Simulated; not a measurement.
# CdSi3: one candidate structure, part 2 of 2

Aim: relax CdSi3 from this start, AlF3 type (R-3c, No. 167), and see where it ends.

DFT PBE, scalar-relativistic, plane waves, PAW. The steps go on from the part before.

## 4. Relaxing cell and atoms

Input file input.yaml:

```yaml
crystal:
  lattice:
    - [3.2219702942, 1.8602054167, 4.0159716533]
    - [-3.2219702942, 1.8602054167, 4.0159716533]
    - [0.0, -3.7204108333, 4.0159716533]
  atoms:
    - { symbol: Cd, position: [0.5, 0.5, 0.5] }
    - { symbol: Cd, position: [0.0, 0.0, 0.0] }
    - { symbol: Si, position: [0.9783356684, 0.5216643316, 0.75] }
    - { symbol: Si, position: [0.75, 0.9783356684, 0.5216643316] }
    - { symbol: Si, position: [0.5216643316, 0.75, 0.9783356684] }
    - { symbol: Si, position: [0.0216643316, 0.4783356684, 0.25] }
    - { symbol: Si, position: [0.25, 0.0216643316, 0.4783356684] }
    - { symbol: Si, position: [0.4783356684, 0.25, 0.0216643316] }
basis:
  ecutwfc: 420
kpoints:
  mp_grid: { grid: [6, 6, 6] }
hamiltonian:
  xc: pbe
scf:
  occupations: { method: gaussian, width: 0.1 }
output:
  forces: true
  stress: true
  eigenvalues: true
relax:
  adjacent_minimum: "off"
  f_tol: 0.01
  max_steps: 80
  cell: { stress_tol: 0.05 }
```

Command:

```
> dft run input.yaml --threads 1 --pin off --max-ram 2560MiB --backend cpu --events-out ev --progress --plain --runs-dir out
```

What it wrote:

```text
Warning: RAYON_NUM_THREADS=1 ignored (pool sized by the plan → 1); use --threads N
Engine: dft, x86_64-unknown-linux-gnu
Pseudopotentials: kind: paw
Pseudopotential: Cd, paw, valence charge 20, recommended cutoff 420 eV (normal), Cd.paw
Pseudopotential: Si, paw, valence charge 4, recommended cutoff 420 eV (normal), Si.paw
Functional definition: PBE
  parameter kappa = 0.804
  parameter beta = 0.06672455060314922
  exchange = pbe_x(kappa = kappa, mu = beta*pi^2/3)
  correlation = pbe_c(beta = beta)
Crystal: 8 atoms, lattice volume = 144.419 Å³
Basis set: ecut = 420 eV, 2821 PW (Γ), exchange–correlation on 80×80×80 points (8 copies of the dense FFT grid, shifted against one another)
Bands: 40, of which v1, the nominal top of the filled ones, is band 32 counted from 1 (31 counted from 0)
Symmetry: 12 space group operations
Space group: R-3c (ITA 167), of the structure as read, at distance tolerance 5.2e-5 Å
k-points: 32 of 216
Non-local potential: Cd, projectors of the file, l = 0: 3, l = 1: 2, l = 2: 2, l = 3: 1
Non-local potential: Si, projectors of the file, l = 0: 2, l = 1: 2, l = 2: 2
PAW form: soft (Blöchl's): semilocal exchange-correlation on the pseudo side does not see the compensation charge
PAW one-centre angular grid: Cd, 590 points (default); XC on 64 Gauss nodes
PAW one-centre angular grid: Si, 110 points (default); XC on 64 Gauss nodes
Initial density: superposition of atomic densities (neutral atoms: chi_scale 0, normalization atom), corrected by the library's trained network
Initial wavefunctions: pseudopotential atomic-orbital guess
Functional: x = pbe(κ = 0.804, μ = 0.2195149727645171), c = pbe(β = 0.06672455060314922)
SCF iter   1: F=—  HF=-20319.368343 eV  |F-HF|=—  |Δ(HF+E_count)|=         —  Δρ=1.64e-3  dr2=2.84e-3  ethr=1.77e-3  ⟨swp⟩=7.0  Hψ=5394  notcnv=0  defer=1
preconditioner: auto → Kerker (q_TF=auto, 2.382 Å⁻¹)  [metal: Δε(μ)=0.017 eV  Ē_g=8.724 eV  σ=0.100 eV  W_gap=0.09  n_scr=32 (ndim 8)  ℏωp=21.4 eV  f_vac=0.000  D(μ)=2.55/eV (n_scr^D=14)]
SCF iter   2: F=—  HF=-20319.371859 eV  |F-HF|=—  |Δ(HF+E_count)|=   3.52e-3  Δρ=1.03e-3  dr2=1.12e-3  ethr=4.44e-6  ⟨swp⟩=2.0  Hψ=2207  notcnv=0  defer=1
SCF iter   3: F=—  HF=-20319.372200 eV  |F-HF|=—  |Δ(HF+E_count)|=   3.41e-4  Δρ=3.48e-4  dr2=1.23e-4  ethr=1.75e-6  ⟨swp⟩=2.2  Hψ=2007  notcnv=0  defer=1
SCF iter   4: F=—  HF=-20319.372173 eV  |F-HF|=—  |Δ(HF+E_count)|=   2.77e-5  Δρ=8.60e-5  dr2=7.63e-6  ethr=1.93e-7  ⟨swp⟩=2.1  Hψ=1881  notcnv=0  defer=1
SCF iter   5: F=—  HF=-20319.372149 eV  |F-HF|=—  |Δ(HF+E_count)|=   2.33e-5  Δρ=3.54e-5  dr2=1.34e-6  ethr=1.19e-8  ⟨swp⟩=2.2  Hψ=1977  notcnv=0  defer=1
SCF iter   6: F=-20319.372149 eV  HF=-20319.372149 eV  |F-HF|=6.29e-9  |Δ(HF+E_count)|=   9.66e-9  Δρ=4.29e-6  dr2=2.87e-8  ethr=1.56e-10  ⟨swp⟩=7.3  Hψ=6005  notcnv=0
SCF 1 converged in 6 iterations: F = -20319.372149 eV  dr2 = 2.87e-8
relax step   1: F+E_penalty+E_count = -20319.37214947 eV  Δ(F+E_penalty+E_count) = +0.000e0 eV  max|allowed force component| = 2.006e-2 eV/Å  Δτ_max = 0.0000 Å  P = +0.229 GPa  Ω = 144.419 Å³  (6 SCF iters, dr2 threshold 1.00e-7 eV, accepted)
Crystal: 8 atoms, lattice volume = 145.000 Å³
Basis set: ecut = 420 eV, 2827 PW (Γ), exchange–correlation on 80×80×80 points (8 copies of the dense FFT grid, shifted against one another)
Initial density: handed on by an earlier stage of this run
Initial wavefunctions: those handed on with the density
iter 1 solved again at ethr=1.58e-7 eV; its pass at ethr=3.10e-3 eV (dr2=1.01e-4 eV) is discarded
SCF iter   1: F=—  HF=-20319.372397 eV  |F-HF|=—  |Δ(HF+E_count)|=         —  Δρ=2.19e-4  dr2=1.54e-4  ethr=1.58e-7  ⟨swp⟩=2.1  Hψ=5894  notcnv=0
preconditioner: auto → Kerker (q_TF=auto, 2.381 Å⁻¹)  [metal: Δε(μ)=0.020 eV  Ē_g=8.710 eV  σ=0.100 eV  W_gap=0.11  n_scr=32 (ndim 8)  ℏωp=21.4 eV  f_vac=0.000  D(μ)=2.54/eV (n_scr^D=14)]
SCF iter   2: F=—  HF=-20319.372340 eV  |F-HF|=—  |Δ(HF+E_count)|=   5.68e-5  Δρ=1.08e-4  dr2=4.59e-5  ethr=1.58e-7  ⟨swp⟩=2.4  Hψ=1909  notcnv=0
SCF iter   3: F=—  HF=-20319.372326 eV  |F-HF|=—  |Δ(HF+E_count)|=   1.42e-5  Δρ=3.41e-5  dr2=3.99e-6  ethr=7.18e-8  ⟨swp⟩=2.0  Hψ=1598  notcnv=0
SCF iter   4: F=-20319.372325 eV  HF=-20319.372325 eV  |F-HF|=3.03e-8  |Δ(HF+E_count)|=   1.17e-6  Δρ=9.71e-6  dr2=1.13e-7  ethr=2.51e-10  ⟨swp⟩=3.8  Hψ=5589  notcnv=0
SCF 2 converged in 4 iterations: F = -20319.372325 eV  dr2 = 1.13e-7
relax step   2: F+E_penalty+E_count = -20319.37232464 eV  Δ(F+E_penalty+E_count) = -1.752e-4 eV  max|allowed force component| = 8.931e-3 eV/Å  Δτ_max = 0.0006 Å  P = -0.044 GPa  Ω = 145.000 Å³  energy of the carried Pulay correction = -1.367e-4 eV  (4 SCF iters, dr2 threshold 1.61e-7 eV, accepted)
Crystal: 8 atoms, lattice volume = 144.873 Å³
iter 1 solved again at ethr=5.72e-9 eV; its pass at ethr=3.10e-3 eV (dr2=3.66e-6 eV) is discarded
SCF iter   1: F=—  HF=-20319.372444 eV  |F-HF|=—  |Δ(HF+E_count)|=         —  Δρ=5.61e-5  dr2=5.64e-6  ethr=5.72e-9  ⟨swp⟩=2.9  Hψ=5990  notcnv=0
preconditioner: auto → Kerker (q_TF=auto, 2.381 Å⁻¹)  [metal: Δε(μ)=0.018 eV  Ē_g=8.708 eV  σ=0.100 eV  W_gap=0.10  n_scr=32 (ndim 8)  ℏωp=21.4 eV  f_vac=0.000  D(μ)=2.54/eV (n_scr^D=14)]
SCF iter   2: F=—  HF=-20319.372421 eV  |F-HF|=—  |Δ(HF+E_count)|=   2.33e-5  Δρ=2.88e-5  dr2=1.56e-6  ethr=5.72e-9  ⟨swp⟩=2.8  Hψ=2348  notcnv=0
SCF iter   3: F=—  HF=-20319.372420 eV  |F-HF|=—  |Δ(HF+E_count)|=   4.18e-7  Δρ=8.03e-6  dr2=1.31e-7  ethr=2.43e-9  ⟨swp⟩=2.6  Hψ=1954  notcnv=0
SCF iter   4: F=-20319.372420 eV  HF=-20319.372420 eV  |F-HF|=1.67e-10  |Δ(HF+E_count)|=   3.30e-8  Δρ=1.61e-6  dr2=2.36e-9  ethr=4.42e-11  ⟨swp⟩=4.2  Hψ=4346  notcnv=0
SCF 3 converged in 4 iterations: F = -20319.372420 eV  dr2 = 2.36e-9
relax step   3: F+E_penalty+E_count = -20319.37242009 eV  Δ(F+E_penalty+E_count) = -9.545e-5 eV  max|allowed force component| = 6.770e-3 eV/Å  Δτ_max = 0.0003 Å  P = +0.002 GPa  Ω = 144.873 Å³  energy of the carried Pulay correction = -1.068e-4 eV  (4 SCF iters, dr2 threshold 2.83e-8 eV, accepted)
Initial wavefunctions: pseudopotential atomic-orbital guess (no wavefunctions were taken with the density)
iter 1 solved again at ethr=1.67e-7 eV; its pass at ethr=3.10e-3 eV (dr2=1.07e-4 eV) is discarded
SCF iter   1: F=—  HF=-20319.372545 eV  |F-HF|=—  |Δ(HF+E_count)|=         —  Δρ=5.50e-6  dr2=7.12e-9  ethr=1.67e-7  ⟨swp⟩=3.0  Hψ=8704  notcnv=0
eigensolver tolerance schedule: the retry pair's looser diagonalisation over-reported the residual by 15005.59 of it (diagonalisation noise at 4.20 of the residual, at the tolerance the schedule requests for it); recorded, not acted on — ethr = c·dr2/N_el stays at c = 1.0e-1
preconditioner: auto → Kerker (q_TF=auto, 2.381 Å⁻¹)  [metal: Δε(μ)=0.018 eV  Ē_g=8.709 eV  σ=0.100 eV  W_gap=0.10  n_scr=32 (ndim 8)  ℏωp=21.4 eV  f_vac=0.000  D(μ)=2.54/eV (n_scr^D=14)]
SCF iter   2: F=—  HF=-20319.372524 eV  |F-HF|=—  |Δ(HF+E_count)|=   2.09e-5  Δρ=2.85e-6  dr2=2.46e-9  ethr=1.11e-11  ⟨swp⟩=3.0  Hψ=2524  notcnv=0
SCF iter   3: F=—  HF=-20319.372524 eV  |F-HF|=—  |Δ(HF+E_count)|=   1.12e-8  Δρ=5.05e-7  dr2=1.20e-10  ethr=3.84e-12  ⟨swp⟩=2.3  Hψ=2055  notcnv=0
SCF iter   4: F=-20319.372524 eV  HF=-20319.372524 eV  |F-HF|=1.09e-11  |Δ(HF+E_count)|=  1.46e-10  Δρ=1.29e-7  dr2=2.01e-11  ethr=1.00e-12  ⟨swp⟩=5.4  Hψ=4219  notcnv=0
SCF 4 converged in 4 iterations: F = -20319.372524 eV  dr2 = 2.01e-11
relax step   4: F+E_penalty+E_count = -20319.37252392 eV  Δ(F+E_penalty+E_count) = -1.038e-4 eV  max|allowed force component| = 6.771e-3 eV/Å  Δτ_max = 0.0000 Å  P = +0.002 GPa  Ω = 144.873 Å³  stress off target by 2.22e-2 GPa  SCF on the basis re-selected at this cell (its energy is not comparable with the rows above)  (4 SCF iters)
basis re-selected at this cell: Δ(F+E_penalty+E_count) = -1.038e-4 eV, ΔP = +0.000 GPa vs the last step (what re-selecting the basis moved, of the pressure what is left beyond the Pulay correction that the steps carried, after the strain that the cell walked since its last selection, with what the two solves' SCF thresholds leave and, on support functions, any second-order correction that the steps lacked; it is no measure of the basis error at this ecutwfc). This SCF's stress stands 2.22e-2 GPa from its target on what of the cell is left free (relax.cell.stress_tol is 5.00e-2 GPa) and its largest allowed force component is 6.77e-3 eV/Å (relax.f_tol is 1.00e-2 eV/Å): within both
SCF converged after 4 iterations
Free energy (F): -20319.372524 eV
Harris-Foulkes:  -20319.372524 eV  (|F-HF|=1.09e-11)
Internal energy: -20319.359801 eV  (E = F + TS)
E sigma→0 (E₀):  -20319.366163 eV
Entropy (-TS):   -0.012722 eV (-1.590 meV/atom)
Fermi energy:    10.311103 eV
--- Per-component energies (eV) ---
  E_band       = -835.937806
  E_kinetic    = 1243.680189
  E_local      = -8093.721568  (includes V_loc(G=0)·N_el)
  E_nonlocal   = 217.465632
  E_hartree    = 3803.273243
  E_xc         = -685.506239
  E_vxc        = -724.828947  (∫ρ·V_xc dr)
  E_paw        = -11235.257213  (= ΣΔE_a)
  E_vpaw       = -1085.079961  (= ΣTr[D̂ρ^β])
  E_aug_tail   = 0.000072  (compensation charges beyond the density's cutoff)
  E_ewald      = -5569.293917
  E_smearing   = -0.012722  (= −TS)
  E_closure    = -0.000000  (closes the sum)
  Σ components = -20319.372524   (vs F -20319.372524, Δ=0.00e0)
--- Forces (eV/Å), atoms counted from 1 ---
  atom   1  Cd     0.00000000    -0.00000000     0.00000000
  atom   2  Cd    -0.00000000    -0.00000000     0.00000000
  atom   3  Si     0.00677067    -0.00000000     0.00000000
  atom   4  Si    -0.00338533     0.00586357    -0.00000000
  atom   5  Si    -0.00338533    -0.00586357     0.00000000
  atom   6  Si    -0.00677067     0.00000000     0.00000000
  atom   7  Si     0.00338533    -0.00586357     0.00000000
  atom   8  Si     0.00338533     0.00586357    -0.00000000
  max |Σ_I F_I| component: 2.17e-18 eV/Å
--- Stress (GPa, compression-positive) ---
        0.014144       0.000000       0.000000
        0.000000       0.014144      -0.000000
       -0.000000      -0.000000      -0.022158
  P = ⅓ Tr σ = 0.0020 GPa (0.020 kbar)
--- Band table (eV; the first three rows and the last of 32) ---
  k-point 0: bands = ["-92.6270", "-92.6270", "-53.6801", "-53.6801", "-53.6799", "-53.6799", "-53.6706", "-53.6705", "-1.9697", "0.5527", "0.5527", "1.2800", "1.2800", "1.2869", "1.2869", "1.2879", "1.4327", "1.5647", "1.5647", "2.1332", "3.8135", "3.8135", "4.6261", "4.6261", "5.8399", "6.4413", "6.4413", "6.5522", "7.4325", "7.4325", "8.0010", "8.1370", "8.5087", "12.4177", "12.4177", "12.8526", "12.8526", "12.8686", "13.7535", "15.3462"]
  k-point 1: bands = ["-92.6270", "-92.6270", "-53.6801", "-53.6801", "-53.6799", "-53.6799", "-53.6706", "-53.6705", "-1.8208", "0.4174", "0.6099", "1.2426", "1.2644", "1.2703", "1.2895", "1.3003", "1.4139", "1.5374", "1.5456", "2.0177", "3.4395", "3.7260", "4.6784", "4.8080", "5.6382", "5.8134", "6.8004", "7.0285", "7.4396", "7.6257", "8.2166", "9.0660", "9.3562", "10.8365", "11.1650", "12.8114", "13.1995", "14.0475", "14.5303", "15.0909"]
  k-point 2: bands = ["-92.6270", "-92.6270", "-53.6800", "-53.6800", "-53.6799", "-53.6799", "-53.6706", "-53.6706", "-1.3880", "-0.0299", "0.7611", "1.1242", "1.2106", "1.2745", "1.2972", "1.3515", "1.3792", "1.4797", "1.4886", "1.5764", "3.5768", "3.7029", "4.4313", "4.6075", "5.3923", "5.9198", "6.3937", "7.1456", "8.4780", "8.5518", "8.9066", "9.5712", "10.3170", "10.7526", "11.0517", "12.6647", "12.9186", "13.1645", "13.7095", "13.9724"]
  k-point 31: bands = ["-92.6270", "-92.6270", "-53.6800", "-53.6800", "-53.6800", "-53.6800", "-53.6706", "-53.6706", "-0.2500", "-0.2500", "1.0110", "1.0110", "1.0110", "1.0110", "1.4114", "1.4114", "1.4114", "1.4114", "1.6972", "1.6972", "3.2457", "3.2457", "3.2457", "3.2457", "4.0574", "4.0574", "9.4006", "9.4006", "9.4006", "9.4006", "9.7980", "9.7980", "12.5130", "12.5130", "12.5130", "12.5130", "12.5426", "12.5426", "14.4095", "14.4095"]
--- Relaxed structure (3 steps of the walk, 3 accepted, 1 SCFs on fresh bases) ---
  F+E_penalty+E_count = -20319.37252392 eV   max|allowed force component| = 6.771e-3 eV/Å   (the final SCF, on the basis selected at the relaxed cell)
  cell:  # Å, volume = 144.8730 Å³
    - [3.2247564742264507, 1.86181401848232, 4.021638649278852]
    - [-3.2247564742264507, 1.86181401848232, 4.021638649278852]
    - [1.495898946196544e-33, -3.7236280369145693, 4.021638649302033]
  atoms:
    - { symbol: Cd, position: [0.5000000000000001, 0.5000000000000001, 0.5000000000000001] }
    - { symbol: Cd, position: [1.3551339058338153e-21, -7.480088792664935e-22, -6.071250265577109e-22] }
    - { symbol: Si, position: [0.9784717416803611, 0.5215282583196392, 0.7500000000000001] }
    - { symbol: Si, position: [0.7500000000000001, 0.9784717416803611, 0.5215282583196391] }
    - { symbol: Si, position: [0.5215282583196391, 0.75, 0.978471741680361] }
    - { symbol: Si, position: [0.021528258319639143, 0.478471741680361, 0.25] }
    - { symbol: Si, position: [0.25, 0.021528258319639115, 0.4784717416803609] }
    - { symbol: Si, position: [0.47847174168036105, 0.25000000000000006, 0.021528258319639004] }
```

Wall time 19 s (1 thread of Intel Xeon 6975P-C (Granite Rapids), shared host); peak memory 0.5 GiB.

Step by step:

| step | energy from step 1 (eV/cell) | largest force component (eV/Å) | pressure (GPa) | volume (Å³) |
| --- | --- | --- | --- | --- |
| 1 | 0.0000 | 0.0201 | 0.23 | 144.42 |
| 2 | -0.0002 | 0.0089 | -0.04 | 145.00 |
| 3 | -0.0003 | 0.0068 | 0.00 | 144.87 |
| 4 | -0.0004 | 0.0068 | 0.00 | 144.87 |

Step 1 is the start. Step 4 repeats the geometry before it on a plane-wave basis chosen anew for that cell, so its energy need not be comparable with the rows above.

Lengths and angles in the start's conventional setting:

|  | before | after | change |
| --- | --- | --- | --- |
| a (Å) | 6.444 | 6.450 | +0.1 % |
| b (Å) | 6.444 | 6.450 | +0.1 % |
| c (Å) | 12.048 | 12.065 | +0.1 % |
| volume (Å³/atom) | 18.05 | 18.11 | +0.3 % |
| shortest distance (Å) | 2.549 | 2.552 | +0.1 % |
| space group (0.01 Å) | R-3c | R-3c | same |

Forces and stress were held to the start's 12 operations: a distortion of lower symmetry was not tested.

## 5. Variant: occupations.method cold, occupations.width 0.05

input.yaml, as its differences from that of step 4:

```diff
@@ -21,7 +21,7 @@
 scf:
-  occupations: { method: gaussian, width: 0.1 }
+  occupations: { method: cold, width: 0.05 }
 output:
   forces: true
+  eigenvalues: true
   stress: true
-  eigenvalues: true
 relax:
```

Command:

```
> dft run input.yaml --threads 1 --pin off --max-ram 2560MiB --backend cpu --events-out ev --progress --plain --runs-dir out
```

What it wrote, cut to the lines that bear on the results:

```text
Warning: RAYON_NUM_THREADS=1 ignored (pool sized by the plan → 1); use --threads N
[...]
[... 4 set-up lines as earlier in the session ...]
[...]
Crystal: 8 atoms, lattice volume = 144.419 Å³
Basis set: ecut = 420 eV, 2821 PW (Γ), exchange–correlation on 80×80×80 points (8 copies of the dense FFT grid, shifted against one another)
Bands: 40, of which v1, the nominal top of the filled ones, is band 32 counted from 1 (31 counted from 0)
[... 2 set-up lines as earlier in the session ...]
k-points: 32 of 216
[...]
SCF iter   1: F=—  HF=-20319.361466 eV  |F-HF|=—  |Δ(HF+E_count)|=         —  Δρ=1.65e-3  dr2=2.98e-3  ethr=1.77e-3  ⟨swp⟩=7.2  Hψ=5460  notcnv=0  defer=3
[...]
  F+E_penalty+E_count = -20319.36570878 eV   max|allowed force component| = 7.537e-3 eV/Å   (the final SCF, on the basis selected at the relaxed cell)
  cell:  # Å, volume = 144.8973 Å³
    - [3.22408069560229, 1.861423857511758, 4.023999035063295]
    - [-3.22408069560229, 1.861423857511758, 4.023999035063295]
    - [1.9973468711530086e-33, -3.7228477149734167, 4.0239990350864705]
  atoms:
    - { symbol: Cd, position: [0.49999999999999994, 0.49999999999999994, 0.49999999999999983] }
    - { symbol: Cd, position: [-1.452428142796659e-21, 1.1166428567804411e-20, -9.714000424957868e-21] }
    - { symbol: Si, position: [0.978541044065822, 0.5214589559341781, 0.7499999999999999] }
    - { symbol: Si, position: [0.75, 0.978541044065822, 0.521458955934178] }
    - { symbol: Si, position: [0.521458955934178, 0.7499999999999998, 0.9785410440658215] }
    - { symbol: Si, position: [0.021458955934178042, 0.4785410440658219, 0.2499999999999999] }
    - { symbol: Si, position: [0.24999999999999994, 0.021458955934178042, 0.47854104406582176] }
    - { symbol: Si, position: [0.478541044065822, 0.25, 0.021458955934177987] }
```

Wall time 19 s (1 thread of Intel Xeon 6975P-C (Granite Rapids), shared host); peak memory 0.51 GiB.

| run | ending | energy change | pressure (GPa) | gap (eV) | force (eV/Å) | cycles | time |
| --- | --- | --- | --- | --- | --- | --- | --- |
| step 4 | converged | 0 | 0.0 | 0.00 | 0.01 | - | 19 s |
| variant | converged | +0.1 meV/atom (σ→0) | 0.0 | 0.00 | 0.01 | 18 | 19 s |

Changing the smearing leaves the energy as it was (+0.1 meV/atom).

## 6. Results

The summary covers parts 1 to 2. Changes of volume or cell count from the first structure of part 1.

Formation energies count from the elements, computed with the same settings in runs not shown here.

| quantity | value |
| --- | --- |
| cell (conventional) | a = 6.450 Å, b = 6.450 Å, c = 12.065 Å, α = 90.00°, β = 90.00°, γ = 120.00° |
| space group | R-3c (No. 167) |
| volume | 18.11 Å³/atom |
| gap on the mesh | none (metal) |
| formation energy from the elements | +0.549 eV/atom |

The space group stayed R-3c, and from the first guess the volume went from 18.73 to 18.11 Å³/atom. The formation energy of +0.55 eV/atom is positive, so the elements lie lower than this structure; another structure of the compound can lie lower.
